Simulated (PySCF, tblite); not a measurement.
**C2H7B2FS2: geometry, infrared bands and NMR shifts**

What infrared bands and NMR shifts should C2H7B2FS2 (`CBSBSCF`) show?

Programs: tblite 0.8.0 and PySCF 2.14.0, with density-fitted response routines of our own. Each step states its level of theory. These are calculated values for one molecule in the gas phase, unless marked as measured. Atoms count from 0, in the outputs and in this text.

### Step 1. The molecule as given

14 atoms, charge 0, multiplicity 1; geometry from: force field or distance geometry start.

Bonds of the start (Å): C0–B1 1.60, B1–S2 1.89, S2–B3 1.91, B3–S4 1.89, S4–C5 1.82, C5–F6 1.37, C0–H7 1.11, C0–H8 1.10, C0–H9 1.11, B1–H10 1.19, B3–H11 1.17, C5–H12 1.09, C5–H13 1.11.

### Step 2. Optimising the geometry with GFN2-xTB

What the job is given:

```
{"job": {"kind": "relax", "xc": "GFN2-xTB", "basis": "xTB"}, "charge": 0, "multiplicity": 1}
C      3.186700     0.271900     0.460300
B      1.843100     0.029600     1.294900
S      0.800200    -1.438100     0.726400
B     -0.546600    -0.662500    -0.384000
S     -1.608600     0.668200     0.441200
C     -3.327500     0.110500     0.247400
F     -4.063300     1.204600    -0.120000
H      2.977000     0.127200    -0.623100
H      3.519400     1.310000     0.623600
H      3.937200    -0.481800     0.779900
H      1.237600     1.004300     1.600500
H     -0.897300    -1.147100    -1.389100
H     -3.361500    -0.612200    -0.564500
H     -3.697200    -0.385000     1.164200
```

Command:

```bash
$ OMP_NUM_THREADS=1 python probes_run.py task.json out
```

This one command runs all jobs of the session in turn.

The program printed:

```text
step      E/eV     max force
  0    -585.97579    2.310
  1    -586.19940    1.911
  2    -586.57257    1.090
  3    -586.63830    0.781
  4    -586.72867    0.810
  5    -586.75470    0.590
  6    -586.82110    0.513
  7    -586.84504    0.587
  8    -586.91252    0.645
  9    -586.95576    0.532
 10    -586.99666    0.446
 11    -587.02439    0.536
 12    -587.06112    0.532
 13    -587.09143    0.402
 14    -587.11218    0.395
 15    -587.13215    0.313
 16    -587.14653    0.328
 17    -587.16041    0.361
 18    -587.17803    0.327
 19    -587.19823    0.407
 20    -587.22038    0.389
 21    -587.24256    0.322
 22    -587.26196    0.322
 23    -587.27512    0.287
 24    -587.29011    0.334
 25    -587.30168    0.311
 26    -587.30906    0.239
 27    -587.31413    0.191
 28    -587.31939    0.168
 29    -587.32399    0.223
 30    -587.32772    0.168
 31    -587.33034    0.151
 32    -587.33207    0.096
 33    -587.33307    0.079
 34    -587.33367    0.071
 35    -587.33423    0.077
 36    -587.33493    0.064
 37    -587.33574    0.088
 38    -587.33648    0.078
 39    -587.33713    0.065
 40    -587.33788    0.081
 41    -587.33884    0.082
 42    -587.33987    0.084
 43    -587.34073    0.067
 44    -587.34141    0.067
 45    -587.34210    0.069
 46    -587.34297    0.087
 47    -587.34398    0.100
 48    -587.34501    0.091
 49    -587.34623    0.089
 50    -587.34809    0.122
 51    -587.35096    0.157
 52    -587.35432    0.198
 53    -587.35711    0.164
 54    -587.35870    0.097
 55    -587.35964    0.072
 56    -587.36059    0.082
 57    -587.36152    0.088
 58    -587.36234    0.085
 59    -587.36325    0.086
 60    -587.36449    0.107
 61    -587.36589    0.124
 62    -587.36738    0.112
 63    -587.36896    0.101
 64    -587.37057    0.117
 65    -587.37239    0.116
 66    -587.37450    0.110
 67    -587.37669    0.158
 68    -587.37551    0.214
 69    -587.37956    0.112
 70    -587.38053    0.079
 71    -587.38177    0.078
 72    -587.38239    0.063
 73    -587.38326    0.066
 74    -587.38478    0.090
 75    -587.38655    0.100
 76    -587.38833    0.113
 77    -587.39044    0.136
 78    -587.39344    0.163
 79    -587.39690    0.180
 80    -587.40110    0.183
 81    -587.40404    0.111
 82    -587.40575    0.240
 83    -587.40770    0.092
 84    -587.40919    0.054
 85    -587.41029    0.056
 86    -587.41094    0.067
 87    -587.41146    0.065
 88    -587.41205    0.061
 89    -587.41278    0.072
 90    -587.41364    0.071
 91    -587.41460    0.081
 92    -587.41548    0.098
 93    -587.41650    0.109
 94    -587.41781    0.105
 95    -587.42049    0.105
 96    -587.42225    0.078
 97    -587.42404    0.105
 98    -587.42539    0.096
 99    -587.42618    0.088
100    -587.42711    0.077
101    -587.42819    0.072
102    -587.42933    0.068
103    -587.43043    0.079
104    -587.43151    0.089
105    -587.43297    0.080
106    -587.43459    0.116
107    -587.43654    0.134
108    -587.43856    0.106
109    -587.44038    0.152
110    -587.44187    0.166
111    -587.44362    0.103
112    -587.44571    0.098
113    -587.44717    0.094
114    -587.44841    0.056
115    -587.44891    0.060
116    -587.44911    0.051
117    -587.44937    0.047
118    -587.44957    0.050
119    -587.44976    0.043
120    -587.44991    0.025
121    -587.45001    0.026
122    -587.45005    0.023
123    -587.45008    0.019
124    -587.45011    0.016
125    -587.45015    0.017
126    -587.45019    0.021
127    -587.45024    0.024
128    -587.45030    0.024
129    -587.45036    0.021
130    -587.45042    0.017
131    -587.45047    0.015
132    -587.45051    0.010
133    -587.45053    0.009
```

Hardware: 1 thread of Arm Neoverse N1, shared host.

Step by step: (not every step is listed)

```csv
step,energy from step 0 (eV),largest force (eV/Å)
0,0.0000,2.3096
1,-0.2236,1.9113
2,-0.5968,1.0895
3,-0.6625,0.7811
4,-0.7529,0.8100
5,-0.7789,0.5897
6,-0.8453,0.5130
7,-0.8693,0.5866
8,-0.9367,0.6455
20,-1.2446,0.3887
32,-1.3563,0.0957
44,-1.3656,0.0667
56,-1.3848,0.0819
68,-1.3997,0.2137
80,-1.4253,0.1828
92,-1.4397,0.0981
104,-1.4557,0.0888
116,-1.4733,0.0512
128,-1.4745,0.0235
129,-1.4746,0.0214
130,-1.4746,0.0175
131,-1.4747,0.0152
132,-1.4747,0.0103
133,-1.4747,0.0086
```

Close pairs (by a distance rule), those that changed most:

```csv
bond,before (Å),after (Å),change (Å)
S2–B3,1.910,1.789,-0.121
B3–S4,1.892,1.784,-0.108
B1–S2,1.888,1.794,-0.094
C0–B1,1.600,1.568,-0.033
C0–H7,1.113,1.087,-0.026
C0–H9,1.111,1.091,-0.019
B1–H10,1.187,1.171,-0.017
C0–H8,1.102,1.088,-0.014
```

The next job starts from the end point, and lists it.

### Step 3. Infrared spectrum with GFN2-xTB

What the job is given:

```
{"job": {"kind": "ir", "xc": "GFN2-xTB", "basis": "xTB"}, "charge": 0, "multiplicity": 1}
C      3.326934     0.297103     0.611921
B      1.762425     0.210435     0.567248
S      0.971184    -0.696796    -0.763444
B     -0.794847    -0.594153    -0.497394
S     -1.569758     0.291529     0.843704
C     -3.340325     0.018594     0.468672
F     -3.675548     0.509502    -0.751298
H      3.804206     0.073551    -0.339223
H      3.677338     1.268718     0.954471
H      3.706595    -0.427855     1.333924
H      1.086380     0.692859     1.392564
H     -1.477435    -1.150435    -1.262981
H     -3.561497    -1.051134     0.475502
H     -3.916329     0.557611     1.224192
```

The program printed:

```text
mode    cm-1     km/mol
  1      37.8      0.72
  2      51.6      1.45
  3      69.8      4.67
  4      85.7      0.53
  5     107.1      2.07
  6     155.3      9.38
  7     176.5      2.50
  8     241.4      2.26
  9     338.8      5.73
 10     382.3     10.29
 11     589.1     11.83
 12     659.1      2.92
 13     665.2     60.16
 14     692.6     34.10
 15     709.8     15.24
 16     823.8    142.98
 17     830.9    103.99
 18     892.7     12.18
 19     898.4     12.25
 20    1012.2     14.88
 21    1042.1    149.02
 22    1049.0    187.01
 23    1110.5    235.16
 24    1184.6      4.98
 25    1247.6     32.37
 26    1384.6     47.77
 27    1402.8      1.30
 28    1471.4      3.77
 29    1479.9      3.13
 30    2635.0     85.25
 31    2677.6     51.19
 32    2962.4      9.78
 33    2978.6      3.83
 34    2988.6     11.23
 35    3029.2     15.56
 36    3042.2     15.65
```

Hardware: 1 thread of Arm Neoverse N1, shared host.

The strongest bands and the atoms that carry them (share of the mass-weighted mode):

```csv
cm⁻¹,km/mol,atoms
665,60.2,"H11 68 %, B3 26 %"
824,143.0,"B3 36 %, H9 13 %, H11 11 %, B1 10 %"
831,104.0,"B3 25 %, H9 18 %, B1 14 %"
1042,149.0,"C5 51 %, F6 37 %"
1049,187.0,"H11 69 %, B3 19 %"
1110,235.2,"H10 42 %, B1 40 %"
2635,85.2,H10 92 %
2678,51.2,H11 92 %
```

### Step 4. NMR shieldings: PBE0/pcSseg-1

Same as in step 3 but for these lines:

```diff
@@ -1,2 +1,2 @@
-{"job": {"kind": "ir", "xc": "GFN2-xTB", "basis": "xTB"}, "charge": 0, "multiplicity": 1}
+{"job": {"kind": "nmr", "xc": "PBE0", "basis": "pcSseg-1"}, "charge": 0, "multiplicity": 1}
 C      3.326934     0.297103     0.611921
```

With the program's defaults for keys left out, this is: GIAO PBE0/pcSseg-1 NMR shielding, non-relativistic, gas phase.

The program printed:

```text
coarse grid: 13024 points
cycle   1  E = -1025.7030840224  dE =  6.602e-01  |g| = 5.291e-01  |ddm| = 3.284e+00
cycle   2  E = -1025.6705392346  dE =  3.254e-02  |g| = 7.133e-01  |ddm| = 8.212e-01
cycle   3  E = -1025.7599315517  dE = -8.939e-02  |g| = 6.421e-02  |ddm| = 4.442e-01
cycle   4  E = -1025.7606113663  dE = -6.798e-04  |g| = 2.807e-02  |ddm| = 6.558e-02
cycle   5  E = -1025.7607753221  dE = -1.640e-04  |g| = 4.396e-03  |ddm| = 2.239e-02
cycle   6  E = -1025.7607795564  dE = -4.234e-06  |g| = 2.102e-03  |ddm| = 6.822e-03
final grid: 117536 points
cycle   7  E = -1025.8091128899  dE = -3.656e-05  |g| = 1.008e-02  |ddm| = 2.918e-02
cycle   8  E = -1025.8091008352  dE =  1.205e-05  |g| = 1.228e-02  |ddm| = 1.915e-02
cycle   9  E = -1025.8091375989  dE = -3.676e-05  |g| = 8.602e-04  |ddm| = 1.095e-02
cycle  10  E = -1025.8091377428  dE = -1.439e-07  |g| = 2.749e-04  |ddm| = 8.837e-04
cycle  11  E = -1025.8091377601  dE = -1.734e-08  |g| = 4.970e-05  |ddm| = 2.805e-04
cycle  12  E = -1025.8091377608  dE = -6.385e-10  |g| = 1.366e-05  |ddm| = 7.033e-05
converged SCF energy = -1025.8091377608

GIAO shielding tensors (ppm)
atom      isotropic    diamagn.    paramagn.     s11        s22        s33       span
  0 C      173.135     252.010     -78.875    148.868    181.550    188.987     40.118
  1 B       24.055     195.765    -171.710    -39.790     -9.188    121.144    160.934
  2 S      390.770    1061.156    -670.386    115.523    304.510    752.278    636.754
  3 B       34.841     196.399    -161.558    -23.274     13.418    114.379    137.653
  4 S      367.071    1059.820    -692.750    186.720    355.937    558.554    371.833
  5 C       96.799     242.741    -145.942     55.393     90.032    144.974     89.581
  6 F      385.255     474.284     -89.028    321.335    363.483    470.948    149.613
  7 H       30.353      30.160       0.193     26.223     30.182     34.654      8.431
  8 H       30.250      28.818       1.432     26.512     28.112     36.125      9.613
  9 H       30.795      28.337       2.458     27.225     28.163     36.995      9.770
 10 H       23.575      32.104      -8.529     18.587     22.852     29.286     10.699
 11 H       24.107      30.576      -6.469     20.684     23.378     28.257      7.573
 12 H       25.796      27.733      -1.937     20.505     26.611     30.272      9.766
 13 H       25.830      27.416      -1.585     20.727     26.324     30.441      9.714
```

Run time: 48 s. Hardware: 1 thread of Arm Neoverse N1, shared host; peak memory 0.74 GiB.

The references, computed at this level on geometries of the same kind, shield at (ppm): ¹H TMS 31.72, ¹³C TMS 186.9, ¹⁹F CFCl3 170.9, ¹¹B BF3·OEt2 100.1, ³³S CS2 504. Their shielding less the atom's gives the shift. The references are single molecules in the gas phase, so shifts against H2O, NH3, PH3, H3PO4 or CFCl3 are not on the usual liquid scales and can be off by tens of ppm. Atoms listed in one row are averaged.

```csv
atoms,environment,σ (ppm),δ (ppm),δ scaled to CDCl3
C5,sp3 CH2 bonded to F and S,96.8,90.1,81.6
C0,methyl carbon bonded to B,173.1,13.8,11.5
H10,"hydrogen on a boron bonded to C, S",23.57,8.14,–
H11,hydrogen on a boron bonded to 2 S,24.11,7.61,–
"H12, H13",hydrogen on an sp3 CH2 bonded to F and S,25.81,5.90,5.67
"H7, H8, H9",hydrogen on a methyl carbon bonded to B,30.47,1.25,1.28
B1,"boron bonded to C, S, H",24.1,76.0,–
B3,"boron bonded to 2 S, H",34.8,65.2,–
S4,"sulfur bonded to C, B",367,137,–
S2,sulfur bonded to 2 B,391,113,–
F6,fluorine on an sp3 carbon,385.3,-214.3,–
```

The scaled column applies a straight-line fit of computed shieldings to shifts measured in CDCl3, with any fitted terms for Cl, Br or S neighbours, and one for carbons that bear F (root-mean-square error 0.16 ppm for H, 1.9 ppm for C).

Charges from the same density, by scheme (e):

```csv
atoms,Mulliken,IAO,Hirshfeld,ESP fit
C0,-0.53,-0.57,-0.19,-0.63
B1,0.20,0.03,0.13,0.55
S2,-0.28,0.10,-0.04,-0.33
B3,0.14,-0.20,0.06,0.21
S4,-0.16,0.11,-0.01,-0.23
C5,0.06,-0.04,0.03,0.12
F6,-0.31,-0.30,-0.10,-0.21
```

Mayer bond orders: C0–B1 1.07, B1–S2 1.19, S2–B3 1.12, B3–S4 1.20, S4–C5 1.01, C5–F6 0.91.

Orbitals, density, ELF and potential are computed afterwards from the orbital file.

Frontier orbitals at PBE0/pcSseg-1, with the share of their density that lies nearest to each atom:

```csv
orbital,energy (eV),lies on
HOMO,-7.74,S4 52 %; S2 30 %
LUMO,-1.85,"B1, B3 about 31 % each; S4 8 %; H10, H11 about 7 % each"
```

ELF in a plane through or near 9 of the atoms.

Values, 10 rows by 14 columns:
```
0.00 0.00 0.00 0.00 0.00 0.00 0.00 0.00 0.00 0.00 0.00 0.00 0.00 0.00
0.00 0.00 0.00 0.00 0.00 0.00 0.00 0.00 0.00 0.00 0.00 0.00 0.00 0.00
0.00 0.00 0.00 0.01 0.00 0.52 0.18 0.06 0.56 0.17 0.03 0.84 0.03 0.00
0.00 0.01 0.36 0.55 0.04 1.00 0.97 0.36 0.94 0.62 0.58 1.00 0.71 0.00
0.00 0.03 0.43 0.74 0.75 0.76 0.93 0.31 0.45 0.55 0.25 0.77 0.07 0.00
0.00 0.03 0.43 0.51 0.86 0.42 0.64 0.46 0.88 0.29 0.39 0.19 0.01 0.00
0.00 0.02 0.92 0.97 0.05 0.66 0.75 0.73 0.31 0.69 0.01 0.06 0.00 0.00
0.00 0.00 0.11 0.14 0.06 0.92 0.69 0.26 0.98 1.00 0.05 0.00 0.00 0.00
0.00 0.00 0.00 0.00 0.02 0.55 0.59 0.02 0.19 0.49 0.00 0.00 0.00 0.00
0.00 0.00 0.00 0.00 0.00 0.00 0.01 0.00 0.00 0.00 0.00 0.00 0.00 0.00
```
The map spans 12.8 Å across and 8.8 Å up, centred on the molecule. Atoms in the plane (x, y in Å): C0 (-3.4, 0.1), B1 (-1.8, 0.2), S2 (-0.9, -1.4), B3 (0.9, -0.9), S4 (1.5, 0.7), C5 (3.3, 0.4), H10 (-1.2, 1.2), H11 (1.6, -1.8), H13 (3.8, 1.4).

On the surface of density 0.002 e/bohr³ the electrostatic potential runs from -0.83 V near F6 to 1.25 V near H13.

### Step 5. What came out

| quantity | value |
| --- | --- |
| strongest single infrared mode (GFN2-xTB) | 1110 cm⁻¹, 235 km/mol |
| zero-point energy (GFN2-xTB) | 58.8 kcal/mol |
| ¹³C shifts against TMS (PBE0/pcSseg-1) | 90.1, 13.8 ppm |
| ¹H shifts against TMS (PBE0/pcSseg-1, means over atoms taken as alike) | 8.14, 7.61, 5.90, 1.25 ppm |
| ¹¹B shifts against BF3·OEt2 (PBE0/pcSseg-1) | 76.0, 65.2 ppm |
| ³³S shifts against CS2 (PBE0/pcSseg-1) | 137, 113 ppm |
| ¹⁹F shifts against CFCl3 (PBE0/pcSseg-1) | -214.3 ppm |
| surface potential, least and greatest | -0.83 V and 1.25 V |

**Reading.** The optimisation took 133 steps and gained 1.475 eV; among the close pairs (by a distance rule), S2–B3 changed most, from 1.910 to 1.789 Å. All 36 modes are real, so the xTB geometry is a minimum. The strongest single mode, at 1110 cm⁻¹, moves mainly H10 and B1. GFN2-xTB is a fitted tight-binding method: band positions and strengths are rough. Its intensities can rank the bands wrongly. C5 (sp3 CH2 bonded to F and S) lies farthest downfield among carbon, at 90.1 ppm; deshielded by the electronegative neighbour. At PBE0/pcSseg-1: The widest tensor belongs to S2: span 637 ppm, with a paramagnetic part of -670 ppm. At PBE0/pcSseg-1, counted by nearest atom on the grid, the HOMO lies on S4 52 %; S2 30 %, the LUMO on B1, B3 about 31 % each; S4 8 %.
